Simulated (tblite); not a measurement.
# C4H15BNP: the cost of one run

Programs: tblite 0.8.0 and PySCF 2.14.0, with density-fitted response routines of our own. Each step states its level of theory. These are calculated values for one molecule in the gas phase, unless marked as measured. Atoms count from 0, in the outputs and in this text.

**1. The starting structure**

22 atoms, charge 0, multiplicity 1; geometry from: force field or distance geometry start.

Bonds of the start (Å): B0–P1 1.88, P1–C2 1.78, P1–N3 1.76, P1–C4 1.81, C4–C5 1.52, C5–C6 1.54, B0–H7 1.20, B0–H8 1.17, B0–H9 1.20, C2–H10 1.10, C2–H11 1.12, C2–H12 1.14, N3–H13 1.07, N3–H14 1.05, C4–H15 1.09, C4–H16 1.10, C5–H17 1.10, C5–H18 1.10, C6–H19 1.12, C6–H20 1.11, C6–H21 1.10.

**2. Geometry optimisation with GFN2-xTB**

The job: settings as JSON, then the geometry in Å.

```
{"job": {"kind": "relax", "xc": "GFN2-xTB", "basis": "xTB"}, "charge": 0, "multiplicity": 1}
B     -1.249100    -0.908700    -1.466600
P     -1.076500    -0.004300     0.167500
C     -2.024900     1.506000     0.236300
N     -1.698500    -1.096100     1.396500
C      0.641500     0.354400     0.623600
C      1.616300    -0.141000    -0.430000
C      3.008300     0.252800     0.098400
H     -2.291300    -0.558200    -1.952300
H     -0.396500    -0.646900    -2.225800
H     -1.324900    -2.090200    -1.263600
H     -1.493600     2.236700     0.865200
H     -2.150900     1.962500    -0.776100
H     -3.050600     1.300700     0.686500
H     -0.910000    -1.569800     1.935400
H     -2.278400    -1.821800     0.912900
H      0.786500     1.430100     0.724400
H      0.896300    -0.149100     1.569600
H      1.590200    -1.240000    -0.436000
H      1.412600     0.324900    -1.409900
H      3.163500    -0.378800     1.014600
H      3.785900    -0.065000    -0.623500
H      3.033700     1.321000     0.352200
```

On the command line:

```
> OMP_NUM_THREADS=1 python probes_run.py task.json out
```

This one command runs all jobs of the session in turn.

Q: Estimate the wall time and peak memory of this first job on 1 thread of Arm Neoverse V1, shared host.

About 1.1 s, with a peak of 0.18 GiB.
